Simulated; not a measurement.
**SbAs (buckled honeycomb monolayer, one sheet): optics inputs, tried as typed**

Aim: run 2 optics inputs for SbAs (buckled honeycomb monolayer, one sheet) as typed, and read from each log whether it ends well.

Computed with an electronic-structure code (plane waves, PAW; the settings change from run to run, as each input shows, unless a step's input says otherwise).

## Step 1: The structure to begin with

The structure is trigonal, space group P3m1 (No. 156). Conventional cell: a = 3.838 Å, b = 3.838 Å, c = 26.623 Å, α = 90.00°, β = 90.00°, γ = 120.00°. As (site symmetry 3m) has 3 Sb at 2.67 Å as nearest neighbours. Around Sb (site symmetry 3m) lie 3 As at 2.67 Å.

As a file:

```
As Sb
1.0
     3.83844    0.00000    0.00000
    -1.91922    3.32418    0.00000
     0.00000    0.00000   26.62259
As Sb
1 1
Direct
  0.33333 0.66667 0.31786
  0.66667 0.33333 0.37371
```

Cell and atoms come from an earlier r2SCAN relaxation. The cell holds one sheet and vacuum, and is periodic in the plane alone; ε, where given, is a mean over the whole height of the cell, so ε₂ and ε₁ − 1 scale inversely with that height and aren't the sheet's own values. No run includes spin-orbit coupling, which matters for Sb.

For scale, an earlier run with the standard settings (PBE, 6×6×1, gaussian width 0.1 eV, scissors 0 eV) gave ε∞ 3.55 (xx, yy), 2.07 (zz); tallest peak of ε₂: 8.2 at 2.80 eV.

## Step 2: Run 1

Contents of input.yaml:

```yaml
crystal:
  lattice:
    - [3.8384354829, 0.0, 0.0]
    - [-1.9192177414, 3.324182639, 0.0]
    - [0.0, 0.0, 26.622587384]
  atoms:
    - { symbol: As, position: [0.3333333333, 0.6666666667, 0.3178561302] }
    - { symbol: Sb, position: [0.6666666667, 0.3333333333, 0.3737105243] }
  periodic: [true, true, false]
kpoints:
  mp_grid: { grid: [6, 6, 1] }
hamiltonian:
  xc: pbesol
scf:
  occupations: { method: fixed }
output:
  optics:
    e_range: [2, 15]
    de: 0.1
    sigma: 0.15
    scissors: -4.5
    scheme: fermi_dirac
    bands: auto
```

Command:

```console
> dft run input.yaml --threads 2 --pin off --max-ram 29491MiB --backend cpu --events-out ev --progress --plain --runs-dir out
```

The program printed:

```text
Engine: dft, x86_64-unknown-linux-gnu
Pseudopotentials: kind: paw
Pseudopotential: As, paw, valence charge 15, recommended cutoff 420 eV (normal), As.paw
Pseudopotential: Sb, paw, valence charge 15, recommended cutoff 420 eV (normal), Sb.paw
Functional definition: PBEsol
  exchange = pbesol_x
  correlation = pbesol_c
Crystal: 2 atoms, lattice volume = 339.695 Å³
Basis set: ecut = 420 eV, 6617 PW (Γ)
Bands: 19, of which v1, the nominal top of the filled ones, is band 15 counted from 1 (14 counted from 0)
Symmetry: 6 space group operations
Space group: P3m1 (ITA 156), of the structure as read, at distance tolerance 7.0e-5 Å
k-points: 7 of 36 (time reversal used)
Non-local potential: As, projectors of the file, l = 0: 2, l = 1: 2, l = 2: 3, l = 3: 1
Non-local potential: Sb, projectors of the file, l = 0: 2, l = 1: 2, l = 2: 2, l = 3: 2
PAW form: soft (Blöchl's): semilocal exchange-correlation on the pseudo side does not see the compensation charge
PAW frozen core: As, regenerated for the run's functional, and the local potential with it (the file was generated under x = pbe(κ = 0.804, μ = 0.2195149727645171), c = pbe(β = 0.06672455060314922))
PAW frozen core: Sb, regenerated for the run's functional, and the local potential with it (the file was generated under x = pbe(κ = 0.804, μ = 0.2195149727645171), c = pbe(β = 0.06672455060314922))
PAW one-centre angular grid: As, 590 points (default); XC on 64 Gauss nodes
PAW one-centre angular grid: Sb, 590 points (default); XC on 64 Gauss nodes
Initial density: superposition of atomic densities (neutral atoms: chi_scale 0, normalization atom), corrected by the library's trained network
Initial wavefunctions: pseudopotential atomic-orbital guess
Functional: x = pbesol(κ = 0.804, μ = 0.12345679012345678), c = pbesol(β = 0.046)
SCF iter   1: F=—  HF=-11220.801612 eV  |F-HF|=—  |Δ(HF+E_count)|=         —  Δρ=1.70e-3  dr2=7.00e-2  ethr=1.77e-3  ⟨swp⟩=7.4  Hψ=700  notcnv=0  defer=11
preconditioner: auto → none  [insulator: Δε(μ)=1.485 eV  Ē_g=8.670 eV  n_scr=14 (ndim 8)  ℏωp=6.4 eV  f_vac=0.786  ε∞_Penn≈1.5]
SCF iter   2: F=—  HF=-11220.864894 eV  |F-HF|=—  |Δ(HF+E_count)|=   6.33e-2  Δρ=3.95e-3  dr2=6.31e-1  ethr=2.33e-4  ⟨swp⟩=5.0  Hψ=375  notcnv=0  defer=13  recentre
SCF iter   3: F=—  HF=-11220.792610 eV  |F-HF|=—  |Δ(HF+E_count)|=   7.23e-2  Δρ=7.81e-4  dr2=5.86e-3  ethr=2.33e-4  ⟨swp⟩=4.7  Hψ=353  notcnv=0  defer=13
SCF iter   4: F=—  HF=-11220.792888 eV  |F-HF|=—  |Δ(HF+E_count)|=   2.78e-4  Δρ=2.00e-4  dr2=1.68e-4  ethr=1.95e-5  ⟨swp⟩=3.7  Hψ=274  notcnv=0  defer=13
SCF iter   5: F=—  HF=-11220.792857 eV  |F-HF|=—  |Δ(HF+E_count)|=   3.15e-5  Δρ=8.25e-5  dr2=2.18e-5  ethr=5.61e-7  ⟨swp⟩=2.7  Hψ=247  notcnv=0  defer=13
SCF iter   6: F=—  HF=-11220.792891 eV  |F-HF|=—  |Δ(HF+E_count)|=   3.44e-5  Δρ=2.81e-5  dr2=3.16e-6  ethr=7.26e-8  ⟨swp⟩=3.9  Hψ=253  notcnv=0  defer=13
SCF iter   7: F=—  HF=-11220.792907 eV  |F-HF|=—  |Δ(HF+E_count)|=   1.64e-5  Δρ=6.78e-6  dr2=2.28e-7  ethr=1.05e-8  ⟨swp⟩=3.0  Hψ=177  notcnv=0  defer=11
SCF iter   8: F=—  HF=-11220.792908 eV  |F-HF|=—  |Δ(HF+E_count)|=   1.52e-7  Δρ=9.70e-7  dr2=2.71e-9  ethr=7.61e-10  ⟨swp⟩=3.6  Hψ=263  notcnv=0  defer=11
SCF iter   9: F=—  HF=-11220.792908 eV  |F-HF|=—  |Δ(HF+E_count)|=   9.28e-9  Δρ=1.91e-7  dr2=1.81e-10  ethr=9.02e-12  ⟨swp⟩=3.3  Hψ=274  notcnv=0  defer=11
SCF iter  10: F=-11220.792908 eV  HF=-11220.792908 eV  |F-HF|=4.37e-11  |Δ(HF+E_count)|=  1.60e-10  Δρ=4.23e-8  dr2=6.87e-12  ethr=1.00e-12  ⟨swp⟩=15.4  Hψ=968  notcnv=0
SCF 1 converged in 10 iterations: F = -11220.792908 eV  dr2 = 6.87e-12
NSCF: frozen V_eff on 7 k-points
WARN: output.optics: the band pass at 196 bands failed: optics analysis refused: output.optics.scissors = -4.5 eV cannot be applied: the least direct gap is 1.763163 eV, at k = (0.000000, 0.000000, 0.000000) in fractional coordinates (k-point 0, solve channel 0, both counted from 0), and the shift would move that transition to zero photon energy or below. Give a shift above -1.763163 eV, or none. The run goes on with spectra that are summed over 19 bands without it; where that sum gives spectra that were to be completed, the notice optics_band_completion says what they give
WARN: output.optics: not made: optics analysis refused: output.optics.scissors = -4.5 eV cannot be applied: the least direct gap is 1.763163 eV, at k = (0.000000, 0.000000, 0.000000) in fractional coordinates (k-point 0, solve channel 0, both counted from 0), and the shift would move that transition to zero photon energy or below. Give a shift above -1.763163 eV, or none. The run goes on to what it still can, and will not end as completed
SCF converged after 10 iterations
Free energy (F): -11220.792908 eV
Harris-Foulkes:  -11220.792908 eV  (|F-HF|=4.37e-11)
Internal energy: -11220.792908 eV  (E = F + TS)
E sigma→0 (E₀):  -11220.792908 eV
Fermi energy:    -5.244080 eV
--- Per-component energies (eV) ---
  E_band       = -837.587408
  E_kinetic    = 309.466761
  E_local      = -39379.906107  (includes V_loc(G=0)·N_el)
  E_nonlocal   = -304.296743
  E_hartree    = 19486.847146
  E_xc         = -215.230998
  E_vxc        = -174.471734  (∫ρ·V_xc dr)
  E_paw        = -6292.067647  (= ΣΔE_a)
  E_vpaw       = -262.073930  (= ΣTr[D̂ρ^β])
  E_aug_tail   = 0.000006  (compensation charges beyond the density's cutoff)
  E_ewald      = 15173.096389
  E_core_change = 1.298286  (= ΣΔE_core)
  E_smearing   = -0.000000  (= −TS)
  E_closure    = -0.000000  (closes the sum)
  Σ components = -11220.792908   (vs F -11220.792908, Δ=0.00e0)
--- Band table (eV; the first three rows and the last of 7) ---
  k-point 0: bands = ["-40.1844", "-40.1844", "-40.1613", "-40.1613", "-40.1505", "-33.5890", "-33.5890", "-33.5187", "-33.5187", "-33.5009", "-17.6987", "-11.8902", "-5.7248", "-5.2441", "-5.2441", "-3.4809", "-1.8670", "-1.8670", "-0.5562"]
  k-point 1: bands = ["-40.1843", "-40.1839", "-40.1614", "-40.1613", "-40.1502", "-33.5899", "-33.5844", "-33.5213", "-33.5193", "-33.4983", "-17.3721", "-11.8859", "-7.2211", "-5.8313", "-5.6040", "-3.1176", "-1.5142 (-1.5141°)", "-1.3339", "-0.1460"]
  k-point 2: bands = ["-40.1842", "-40.1827", "-40.1616", "-40.1613", "-40.1496", "-33.5919", "-33.5751", "-33.5265", "-33.5204", "-33.4929", "-16.4655", "-12.4887", "-8.5339", "-6.6280", "-5.9352", "-3.7506", "-1.6936", "-1.0043", "0.7137"]
  k-point 6: bands = ["-40.1829", "-40.1829", "-40.1617", "-40.1614", "-40.1491", "-33.5840", "-33.5775", "-33.5267", "-33.5247", "-33.4895", "-15.1023", "-13.7188", "-9.1975", "-7.2374", "-6.8729", "-3.4622", "-1.3810", "-0.6761", "2.2323"]
  ° read free of the cell's end (the report's vacuum.weakly_bound_levels)
Error: optics analysis refused: output.optics.scissors = -4.5 eV cannot be applied: the least direct gap is 1.763163 eV, at k = (0.000000, 0.000000, 0.000000) in fractional coordinates (k-point 0, solve channel 0, both counted from 0), and the shift would move that transition to zero photon energy or below. Give a shift above -1.763163 eV, or none
```

Wall time 33 s (2 threads of AMD EPYC 7R13 (Zen 3), shared host); peak memory 1.2 GiB.

What is wrong: It ended in an error. The scissors shift is negative and larger than the gap. Cure: use a shift that opens the gap, or none.

## Step 3: Run 2

Changes to input.yaml since step 2:

```diff
@@ -10,3 +10,3 @@
 kpoints:
-  mp_grid: { grid: [6, 6, 1] }
+  mp_grid: { grid: [12, 12, 1] }
 hamiltonian:
@@ -17,7 +17,8 @@
   optics:
-    e_range: [2, 15]
-    de: 0.1
-    sigma: 0.15
-    scissors: -4.5
+    e_range: [0.5, 6]
+    de: 0.2
+    sigma: 0.03
+    scissors: 1.0
     scheme: fermi_dirac
-    bands: auto
+    bands: scf
+    eta: 0.1
```

The program printed:

```text
Error: YAML parse error: error: line 24 column 5: unknown field `eta`, expected one of e_range, de, sigma, scheme, scissors, drude_damping, nscf_kmesh, kdotp_interpolation, bands, direct_gap_floor, off_mesh_gap_check, smearing_carriers
  --> <input>:24:5
   |
22 |     scheme: fermi_dirac
23 |     bands: scf
24 |     eta: 0.1
   |     ^ unknown field `eta`, expected one of e_range, de, sigma, scheme, scissors, drude_damping, nscf_kmesh, kdotp_interpolation, bands, direct_gap_floor, off_mesh_gap_check, smearing_carriers
25 | checkpoint: { write: ck, compress: false, write_wavefunctions: false,…
   |
```

Run time: 0.03 s. Hardware: 2 threads of AMD EPYC 7R13 (Zen 3), shared host; peak memory 0.06 GiB.

What is wrong: The program refused the input. Optics has no key eta. Fix: remove it; the width is sigma.

## Step 4: Summary

| run | settings | ended | fault | time |
| --- | --- | --- | --- | --- |
| 1 | PBEsol, 6×6×1, fermi-dirac width 0.15 eV, scissors -4.5 eV | stopped by an error | the scissors shift is negative and larger than the gap | 33 s |
| 2 | PBEsol, 12×12×1, fermi-dirac width 0.03 eV, scissors 1 eV | refused | optics has no key eta | 0.03 s |

**Reading.** 1 stopped by an error, 1 refused. No run passed without a fault or warning, so no result is quoted.

The gaps are Kohn-Sham values of a semilocal functional, not quasiparticle or optical gaps. Such gaps usually fall short of the measured ones; spin-orbit coupling, left out here, narrows gaps with Sb, so the two errors partly cancel.
